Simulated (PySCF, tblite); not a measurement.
# AlF₃: changes of charge, electronic excitations, EPR parameters, part 3 of 4

tblite 0.8.0 and PySCF 2.14.0. Atoms count from 0. The steps go on from the part before.

## (24) Single point (AlF₃− (doublet), [F][Al-]([F])[F]): wB97X-D3(BJ)/ma-def2-TZVP

Geometry: PBE0-D3(BJ)/ma-def2-SVP.

What the job is given:

```
{"job": {"kind": "sp", "xc": "wB97X", "basis": "ma-def2-TZVP", "d3": "d3bj", "grid": 2}, "charge": -1, "multiplicity": 2}
F     -0.800591    -1.396557    -0.174696
Al     0.004300     0.007079     0.432147
F      1.626749    -0.002301    -0.161415
F     -0.789943     1.410807    -0.187133
```

The log of the run:

```text
final grid: 46704 points
cycle   1  E = -542.4010797704  dE = -1.633e-02  |g| = 6.469e-02  |ddm| = 3.370e-01
cycle   2  E = -542.4020991147  dE = -1.019e-03  |g| = 3.591e-02  |ddm| = 8.033e-02
cycle   3  E = -542.4023852735  dE = -2.862e-04  |g| = 1.094e-02  |ddm| = 1.918e-02
cycle   4  E = -542.4024305172  dE = -4.524e-05  |g| = 2.780e-03  |ddm| = 9.386e-03
cycle   5  E = -542.4024425303  dE = -1.201e-05  |g| = 8.290e-04  |ddm| = 9.115e-03
cycle   6  E = -542.4024444957  dE = -1.965e-06  |g| = 2.903e-04  |ddm| = 4.271e-03
cycle   7  E = -542.4024447697  dE = -2.740e-07  |g| = 7.065e-05  |ddm| = 2.436e-03
cycle   8  E = -542.4024447871  dE = -1.743e-08  |g| = 2.770e-05  |ddm| = 1.045e-03
cycle   9  E = -542.4024447881  dE = -9.566e-10  |g| = 1.481e-05  |ddm| = 2.002e-04
converged SCF energy = -542.4024447881
```

Run time: 4.3 s. Hardware: 1 thread of Arm Neoverse V2, shared host; peak memory 0.52 GiB.

## (25) Single point (AlF3− (doublet), [F][Al-]([F])[F]): wB97X-D3(BJ)/ma-def2-TZVP in tetrahydrofuran

Geometry: PBE0-D3(BJ)/ma-def2-SVP.

What the job is given:

```
{"job": {"kind": "sp", "xc": "wB97X", "basis": "ma-def2-TZVP", "d3": "d3bj", "grid": 2, "solvent": "tetrahydrofuran"}, "charge": -1, "multiplicity": 2}
F     -0.800591    -1.396557    -0.174696
Al     0.004300     0.007079     0.432147
F      1.626749    -0.002301    -0.161415
F     -0.789943     1.410807    -0.187133
```

The log of the run:

```text
final grid: 46704 points
cycle   1  E = -542.4784999213  dE = -1.117e-03  |g| = 1.037e-02  |ddm| = 1.955e-01
cycle   2  E = -542.4787350812  dE = -2.352e-04  |g| = 7.515e-03  |ddm| = 1.116e-01
cycle   3  E = -542.4787862152  dE = -5.113e-05  |g| = 3.684e-03  |ddm| = 3.651e-02
cycle   4  E = -542.4788243583  dE = -3.814e-05  |g| = 6.223e-04  |ddm| = 7.190e-02
cycle   5  E = -542.4788250794  dE = -7.210e-07  |g| = 2.198e-04  |ddm| = 5.882e-03
cycle   6  E = -542.4788251797  dE = -1.004e-07  |g| = 4.603e-05  |ddm| = 1.556e-03
cycle   7  E = -542.4788251866  dE = -6.823e-09  |g| = 1.530e-05  |ddm| = 5.063e-04
converged SCF energy = -542.4788251866
```

Wall time 3.7 s (1 thread of Arm Neoverse V2, shared host); peak memory 0.52 GiB.

## (26) Changes of charge: wB97X-D3(BJ)/ma-def2-TZVP

This step combines the energies above: geometries from PBE0-D3(BJ)/ma-def2-SVP, zero-point and thermal terms from PBE0-D3(BJ)/ma-def2-SVP.

What the job is given:

```
{"job": {"kind": "rx", "dirs": [1, -1], "geom": {"xc": "PBE0", "basis": "ma-def2-SVP", "d3": "d3bj", "grid": 1}, "hess": 1, "level": {"xc": "wB97X", "basis": "ma-def2-TZVP", "d3": "d3bj", "solvents": ["tetrahydrofuran"]}}, "charge": 0, "multiplicity": 1}
F     -0.823092    -1.426357    -0.011395
Al     0.005450     0.002373    -0.011332
F      1.657090     0.000314    -0.011785
F     -0.819492     1.433216    -0.010820
```

Output (the driver's rows laid out field by field):

```text
ionisation and electron attachment, wB97X-D3(BJ)/ma-def2-TZVP // PBE0-D3(BJ)/ma-def2-SVP

row 1
  change                  oxidation
  charge                  1
  multiplicity            2
  vertical_ev             14.9297
  vertical_s2             0.76
  formula                 AlF3
  smiles                  [F][Al]([F])[F+]
  kept                    yes
  pieces                  1
  point_group             C2v
  adiabatic_electronic_ev 14.3077
  adiabatic_ev            14.2793
  free_energy_ev          14.2258
  s2                      0.757
  bonds_moved             1 3 1.652 1.728; 1 2 1.652 1.725; 0 1 1.652 1.61
  spin_on                 3 F 0.512; 2 F 0.509
  charge_moved            3 F 0.378; 2 F 0.376; 1 Al 0.171
  vertical_back_ev        12.3276
  relaxation_parent_ev    1.9801
  relaxation_ion_ev       0.622
  reorganisation_ev       2.6021
  solution                solvent tetrahydrofuran, absolute_potential_v 11.5992, solvation_parent_kj -31.51, solvation_ion_kj -284.93

row 2
  change                  reduction
  charge                  -1
  multiplicity            2
  vertical_ev             0.1329
  vertical_s2             0.751
  formula                 AlF3
  smiles                  [F][Al-]([F])[F]
  kept                    yes
  pieces                  1
  point_group             C3v
  adiabatic_electronic_ev 0.9819
  adiabatic_ev            1.0142
  free_energy_ev          1.054
  s2                      0.751
  bonds_moved             0 1 1.652 1.728; 1 3 1.652 1.728; 1 2 1.652 1.728
  spin_on                 1 Al 0.867
  charge_moved            1 Al -0.784
  vertical_back_ev        2.315
  relaxation_parent_ev    1.3332
  relaxation_ion_ev       0.849
  reorganisation_ev       2.1822
  solution                solvent tetrahydrofuran, absolute_potential_v 2.8058, solvation_parent_kj -31.51, solvation_ion_kj -200.54
```

Run time: 4 min. Hardware: 1 thread of Arm Neoverse V2, shared host; peak memory 0.52 GiB.

Energy taken up on oxidation, or given off on reduction (eV; adiabatic with zero-point energy):

| change | product | vertical | adiabatic | free energy | reorganisation | ⟨S²⟩ |
| --- | --- | --- | --- | --- | --- | --- |
| oxidation (multiplicity 2) | [F][Al]([F])[F+] | 14.93 | 14.28 | 14.23 | 2.60 | 0.76 |
| reduction (multiplicity 2) | [F][Al-]([F])[F] | 0.13 | 1.01 | 1.05 | 2.18 | 0.75 |

On oxidation to multiplicity 2 charge changes most on F3 (+0.38 e), F2 (+0.38 e), Al1 (+0.17 e); the spin sits on F3 (0.51), F2 (0.51); the bond Al1–F3 goes from 1.652 to 1.728 Å; the absolute potential is 11.60 V in tetrahydrofuran.

On reduction to multiplicity 2 charge changes most on Al1 (-0.78 e); the spin sits on Al1 (0.87); the bond F0–Al1 goes from 1.652 to 1.728 Å; the absolute potential is 2.81 V in tetrahydrofuran.

## (27) Electronic excitations: TDDFT B3LYP/def2-SVPD

What the job is given:

```
{"job": {"kind": "uv", "xc": "B3LYP", "basis": "def2-SVPD", "nstates": 6, "ntriplets": 0}, "charge": 0, "multiplicity": 1}
F     -0.823092    -1.426357    -0.011395
Al     0.005450     0.002373    -0.011332
F      1.657090     0.000314    -0.011785
F     -0.819492     1.433216    -0.010820
```

Level: TDDFT B3LYP/def2-SVPD, vertical, gas phase, core orbitals frozen in the response.

The log of the run:

```text
coarse grid: 4888 points
cycle   1  E = -541.6940531207  dE =  1.159e-01  |g| = 9.354e-01  |ddm| = 2.169e+00
cycle   2  E = -541.3657885857  dE =  3.283e-01  |g| = 1.721e+00  |ddm| = 1.702e+00
cycle   3  E = -541.8482792272  dE = -4.825e-01  |g| = 1.832e-02  |ddm| = 1.041e+00
cycle   4  E = -541.8483333291  dE = -5.410e-05  |g| = 6.286e-03  |ddm| = 2.508e-02
cycle   5  E = -541.8483389851  dE = -5.656e-06  |g| = 1.361e-03  |ddm| = 4.627e-03
final grid: 46704 points
cycle   6  E = -541.9159754798  dE = -1.645e-05  |g| = 6.598e-03  |ddm| = 1.456e-02
cycle   7  E = -541.9159637676  dE =  1.171e-05  |g| = 1.087e-02  |ddm| = 9.397e-03
cycle   8  E = -541.9159824784  dE = -1.871e-05  |g| = 1.670e-04  |ddm| = 6.019e-03
cycle   9  E = -541.9159824790  dE = -6.393e-10  |g| = 1.484e-04  |ddm| = 1.566e-04
cycle  10  E = -541.9159824825  dE = -3.447e-09  |g| = 2.349e-05  |ddm| = 9.105e-05
cycle  11  E = -541.9159824826  dE = -8.777e-11  |g| = 1.585e-06  |ddm| = 1.854e-05
converged SCF energy = -541.9159824826

Static polarisability (au): isotropic 21.005, principal 19.238 21.883 21.894

Singlet excitations
state   eV       nm        f      main configurations
  1   8.0726    153.6   0.00000   H->L 0.99
  2   8.5132    145.6   0.00000   H-1->L 0.99
  3   8.5150    145.6   0.00000   H-2->L 0.99
  4   8.8054    140.8   0.06143   H-3->L 0.72, H-4->L 0.26
  5   8.8057    140.8   0.06132   H-4->L 0.72, H-3->L 0.26
  6   9.2375    134.2   0.14446   H-5->L 0.99
```

Wall time 2.6 s (1 thread of Arm Neoverse V2, shared host); peak memory 0.4 GiB.

Frontier orbitals and where they lie:

| orbital | eV | atoms |
| --- | --- | --- |
| HOMO−3 | -12.22 | F3 48 %, F2 33 %, F0 10 % |
| HOMO−2 | -12.04 | F2 63 %, F0 18 %, F3 14 % |
| HOMO−1 | -12.04 | F3 49 %, F0 45 %, Al1 6 % |
| HOMO | -11.58 | F3 34 %, F0 34 %, F2 33 % |
| LUMO | -2.18 | Al1 67 %, F2 11 %, F0 11 % |
| LUMO+1 | -0.63 | Al1 56 %, F2 15 %, F0 15 % |
| LUMO+2 | 1.22 | Al1 72 %, F2 10 %, F0 9 % |

With each of the 6 states as a Gaussian band of 0.4 eV half-width at 1/e, the curve within the window shown has maxima at 137 nm (ε 8,100) L/(mol cm). Beyond the last state computed it falls off for lack of states. The curve at chosen wavelengths:

nm, ε (L/mol/cm) and a bar:
```
      130       3507 #############
      131       4565 #################
      133       6528 ########################
      134       7264 ###########################
      136       8053 ##############################
      137       8117 ##############################
      138       7990 ##############################
      140       7249 ###########################
      141       6671 #########################
      143       5218 ###################
      144       4416 ################
      145       3620 #############
      147       2206 ########
      148       1639 ######
      150        821 ###
      151        554 ##
      152        363 #
      154        143 #
      155         86 
      157         29 
      158         16 
      159          9 
      161          2 
      162          1 
      164          0 
      165          0
```

Ground-state properties from the same run:

```csv
property,computed
dipole moment (D),0.01
polarisability (Å³),3.11
HOMO–LUMO gap (eV),9.40
−ε(HOMO) (eV),11.58
```

## (28) EPR parameters (AlF₃+ (doublet), [F][Al]([F])[F+]): UKS B3LYP, pcH-1 on Al F

What the job is given:

```
{"job": {"kind": "epr", "basis": "pcH-1"}, "charge": 1, "multiplicity": 2}
F     -1.012490    -1.588103    -0.006517
Al    -0.135867    -0.237261    -0.019960
F      1.483598     0.358189    -0.021511
F     -0.247892     1.486854    -0.043005
```

Method: UKS B3LYP, pcH-1 on Al F, non-relativistic, mean-field spin-orbit, GIAO.

The log of the run:

```text
UKS, coarse grid
  cycle   1  E = -541.59500285  |g| = 5.22e-01
  cycle   2  E = -540.95214528  |g| = 1.40e+00
  cycle   3  E = -541.65404356  |g| = 3.44e-01
  cycle   4  E = -541.69163231  |g| = 4.45e-02
  cycle   5  E = -541.69255907  |g| = 1.20e-02
  cycle   6  E = -541.69260795  |g| = 4.16e-03
  cycle   7  E = -541.69260908  |g| = 4.90e-03
  cycle   8  E = -541.69261655  |g| = 2.03e-03
  cycle   9  E = -541.69261788  |g| = 3.41e-04
UKS, final grid
  cycle   1  E = -541.69261241  |g| = 5.69e-04
  cycle   2  E = -541.69261223  |g| = 1.05e-03
  cycle   3  E = -541.69261254  |g| = 1.66e-04
  cycle   4  E = -541.69261255  |g| = 1.15e-04
  cycle   5  E = -541.69261256  |g| = 4.28e-05
  cycle   6  E = -541.69261257  |g| = 1.39e-05
internal stability: stable
E = -541.69261257 Eh   <S^2> = 0.7548 (exact 0.7500)
g shifts (ppm)      1          2          3
  rmc          -464       -464       -464
  gc            -15         94        113
  oz_so        3429      15069      21854
  total        2951      14699      21503
hyperfine (MHz)  atom isotope    a_iso     a_fc   dipolar eigenvalues
    0   19F       1.51       1.44     -9.58     -9.37     18.95
    1  27Al     -57.47     -57.55     -1.50      0.55      0.95
    2   19F     239.95     215.40   -945.19   -937.03   1882.22
    3   19F     241.56     216.68   -950.11   -941.61   1891.72
```

It took 18 s on 1 thread of Arm Neoverse V2, shared host; peak memory 0.4 GiB.

Principal g values 2.00527, 2.01702, 2.02382; g(iso) = 2.01537, against 2.00232 for a free electron.

Hyperfine couplings; where a row names several nuclei, a(iso) is their mean (it holds for fast rotation or exchange) and the dipolar term the largest among them:

| nuclei | isotope | a(iso) (MHz) | a(iso) (G, at g = 2.0023) | largest dipolar term (MHz) |
| --- | --- | --- | --- | --- |
| F0, F2, F3 | 19F | 161.0 | 57.5 | 1891.7 |
| Al1 | 27Al | -57.5 | -20.5 | -1.5 |

Mulliken spin populations:

| atom | value (e) |
| --- | --- |
| F0 | 0.00 |
| Al1 | -0.04 |
| F2 | 0.52 |
| F3 | 0.52 |

In first order the couplings over 0.8 MHz of 19F, 27Al give 24 distinct lines over 274.9 G, if the averaged nuclei exchange fast.

## (29) EPR parameters (AlF₃− (doublet), [F][Al-]([F])[F]): UKS B3LYP, pcH-1 on Al F

What the job is given:

```
{"job": {"kind": "epr", "basis": "pcH-1"}, "charge": -1, "multiplicity": 2}
F     -0.800591    -1.396557    -0.174696
Al     0.004300     0.007079     0.432147
F      1.626749    -0.002301    -0.161415
F     -0.789943     1.410807    -0.187133
```

Level: UKS B3LYP, pcH-1 on Al F, non-relativistic, mean-field spin-orbit, GIAO.

The log of the run:

```text
UKS, coarse grid
  cycle   1  E = -542.03837833  |g| = 7.96e-01
  cycle   2  E = -541.69067037  |g| = 1.38e+00
  cycle   3  E = -542.23528023  |g| = 1.96e-02
  cycle   4  E = -542.23551444  |g| = 7.87e-03
  cycle   5  E = -542.23554589  |g| = 1.48e-03
  cycle   6  E = -542.23554712  |g| = 5.15e-04
UKS, final grid
  cycle   1  E = -542.23554711  |g| = 6.31e-04
  cycle   2  E = -542.23554696  |g| = 9.94e-04
  cycle   3  E = -542.23554722  |g| = 3.24e-05
  cycle   4  E = -542.23554722  |g| = 1.47e-05
internal stability: stable
E = -542.23554722 Eh   <S^2> = 0.7505 (exact 0.7500)
g shifts (ppm)      1          2          3
  rmc          -150       -150       -150
  gc             81         81         52
  oz_so       -2037      -2031       -714
  total       -2106      -2100       -813
hyperfine (MHz)  atom isotope    a_iso     a_fc   dipolar eigenvalues
    0   19F     403.03     402.34    -98.70    -91.95    190.65
    1  27Al    1040.39    1040.80    -37.43    -37.41     74.84
    2   19F     399.84     399.16    -98.31    -91.65    189.96
    3   19F     403.46     402.77    -98.69    -91.93    190.62
```

Run time: 16 s. Hardware: 1 thread of Arm Neoverse V2, shared host; peak memory 0.4 GiB.

Principal g values 2.00021, 2.00022, 2.00151; g(iso) = 2.00065, against 2.00232 for a free electron.

Hyperfine couplings; where a row names several nuclei, a(iso) is their mean (it holds for fast rotation or exchange) and the dipolar term the largest among them:

```csv
nuclei,isotope,a(iso) (MHz),"a(iso) (G, at g = 2.0023)",largest dipolar term (MHz)
Al1,27Al,1040.4,371.2,74.8
"F0, F2, F3",19F,402.1,143.5,190.6
```

Mulliken spin populations:

```
atom  value (e)
  F0       0.03
 Al1       0.91
  F2       0.03
  F3       0.03
```

In first order the couplings over 0.8 MHz of 27Al, 19F give 24 distinct lines over 2286.6 G, if the averaged nuclei exchange fast.

## (30) Spectra of the species

What the job is given:

```
{"job": {"kind": "rx", "dirs": [1, -1], "geom": {"xc": "PBE0", "basis": "ma-def2-SVP", "d3": "d3bj", "grid": 1}, "hess": 1, "level": {"xc": "wB97X", "basis": "ma-def2-TZVP", "d3": "d3bj", "solvents": ["tetrahydrofuran"]}, "spectra": true}, "charge": 0, "multiplicity": 1}
F     -0.823092    -1.426357    -0.011395
Al     0.005450     0.002373    -0.011332
F      1.657090     0.000314    -0.011785
F     -0.819492     1.433216    -0.010820
```

The log of the run:

```text
uv [F][Al]([F])[F] +0: TDDFT B3LYP/def2-SVPD, vertical, gas phase, core orbitals frozen in the response
epr [F][Al]([F])[F+] +1: UKS B3LYP, pcH-1 on Al F, non-relativistic, mean-field spin-orbit, GIAO
epr [F][Al-]([F])[F] -1: UKS B3LYP, pcH-1 on Al F, non-relativistic, mean-field spin-orbit, GIAO
```

Wall time 37 s (1 thread of Arm Neoverse V2, shared host); peak memory 0.4 GiB.

This step only lists the spectra that were run on the species above.

## (31) Single point (AlF₃): M06-L/def2-SVP

Geometry: PBE0-D3(BJ)/ma-def2-SVP.

What the job is given:

```
{"job": {"kind": "sp", "xc": "M06-L", "basis": "def2-SVP", "grid": 0}, "charge": 0, "multiplicity": 1}
F     -0.823092    -1.426357    -0.011395
Al     0.005450     0.002373    -0.011332
F      1.657090     0.000314    -0.011785
F     -0.819492     1.433216    -0.010820
```

The log of the run:

```text
final grid: 4888 points
cycle   1  E = -541.7056072914  dE =  1.904e-01  |g| = 1.036e+00  |ddm| = 2.142e+00
cycle   2  E = -541.3187623282  dE =  3.868e-01  |g| = 1.861e+00  |ddm| = 1.914e+00
cycle   3  E = -541.8907080575  dE = -5.719e-01  |g| = 3.081e-02  |ddm| = 1.240e+00
cycle   4  E = -541.8911747565  dE = -4.667e-04  |g| = 1.894e-02  |ddm| = 6.531e-02
cycle   5  E = -541.8912417196  dE = -6.696e-05  |g| = 8.042e-03  |ddm| = 1.600e-02
cycle   6  E = -541.8912521185  dE = -1.040e-05  |g| = 4.138e-03  |ddm| = 7.409e-03
cycle   7  E = -541.8912554148  dE = -3.296e-06  |g| = 4.325e-04  |ddm| = 3.422e-03
cycle   8  E = -541.8912554579  dE = -4.317e-08  |g| = 1.846e-05  |ddm| = 4.966e-04
cycle   9  E = -541.8912554580  dE = -6.082e-11  |g| = 2.242e-06  |ddm| = 1.870e-05
converged SCF energy = -541.8912554580
```

It took 0.62 s on 1 thread of Arm Neoverse V2, shared host; peak memory 0.4 GiB.

A normal end doesn't make this result sound: grid level 0 is too coarse.

(Part 3 of 4 ends here.)
